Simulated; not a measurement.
# Si2As3: a trial structure relaxed

Where does Si2As3 go from the start given, A-type sesquioxide type (P-3m1, No. 164)?

Method: DFT r2SCAN, scalar-relativistic, plane waves, PAW.

1 further run of the same task is left out (it didn't finish).

## 1. The structure to begin with

It takes space group P-3m1 (No. 164, trigonal). The conventional cell has a = 4.059 Å, b = 4.059 Å, c = 6.316 Å, α = 90.00°, β = 90.00°, γ = 120.00°. Si (site symmetry 3m) has 7 As at 2.44 to 2.81 Å as nearest neighbours. Around As (site symmetry -3m) lie 6 Si at 2.81 Å. Around As (site symmetry 3m) lie 4 Si at 2.44 to 2.53 Å.

As a file:

```cif
data_structure
_symmetry_space_group_name_H-M 'P 1'
_symmetry_Int_Tables_number 1
_cell_length_a 4.0594
_cell_length_b 4.0594
_cell_length_c 6.3158
_cell_angle_alpha 90.000
_cell_angle_beta 90.000
_cell_angle_gamma 120.000
_cell_volume 90.13
loop_
_atom_site_label
_atom_site_type_symbol
_atom_site_fract_x
_atom_site_fract_y
_atom_site_fract_z
_atom_site_occupancy
Si1 Si 0.33333 0.66667 0.24500 1
Si2 Si 0.66667 0.33333 0.75500 1
As1 As 0.00000 0.00000 0.00000 1
As2 As 0.33333 0.66667 0.64500 1
As3 As 0.66667 0.33333 0.35500 1
```

## 2. Quick check of gap, pressure and forces

File input.yaml:

```yaml
crystal:
  lattice:
    - [4.0594176294, 0.0, 0.0]
    - [-2.0297088147, 3.5155587916, 0.0]
    - [0.0, 0.0, 6.3157944335]
  atoms:
    - { symbol: Si, position: [0.3333333333, 0.6666666667, 0.245] }
    - { symbol: Si, position: [0.6666666667, 0.3333333333, 0.755] }
    - { symbol: As, position: [0.0, 0.0, 0.0] }
    - { symbol: As, position: [0.3333333333, 0.6666666667, 0.645] }
    - { symbol: As, position: [0.6666666667, 0.3333333333, 0.355] }
basis:
  ecutwfc: 500
kpoints:
  mp_grid: { grid: [6, 6, 4] }
hamiltonian:
  xc: r2scan
scf:
  occupations: { method: gaussian, width: 0.1 }
  lower_state_search: "off"
output:
  forces: true
  stress: true
  eigenvalues: true
```

On the command line:

```console
> dft run input.yaml --threads 1 --pin off --max-ram 2560MiB --backend cpu --events-out ev --progress --plain --runs-dir out
```

What it wrote, shortened:

```text
[...]
SCF converged after 9 iterations
Free energy (F): -15868.918771 eV
[...]
E sigma→0 (E₀):  -15868.907684 eV
Entropy (-TS):   -0.022174 eV (-4.435 meV/atom)
Fermi energy:    11.091498 eV
[...]
--- Forces (eV/Å), atoms counted from 1 ---
  atom   1  Si     0.00000000     0.00000000    -1.03262337
  atom   2  Si     0.00000000    -0.00000000     1.03262337
  atom   3  As    -0.00000000     0.00000000     0.00000000
  atom   4  As     0.00000000     0.00000000    -0.07940854
  atom   5  As     0.00000000    -0.00000000     0.07940854
[...]
--- Stress (GPa, compression-positive) ---
        6.601250       0.000000      -0.000000
        0.000000       6.601250      -0.000000
       -0.000000      -0.000000       7.616989
  P = ⅓ Tr σ = 6.9398 GPa (69.398 kbar)
--- Band table (eV; the first three rows and the last of 24) ---
[...]
```

Wall time 13 s (1 thread of Arm Neoverse V2, shared host); peak memory 0.55 GiB.

The probe gives pressure 6.9 GPa, largest force 1.03 eV/Å, gap on this mesh none (metal). Stress or forces are large, so a loose relaxation on a coarse mesh comes first.

[end of part 1 of 3]
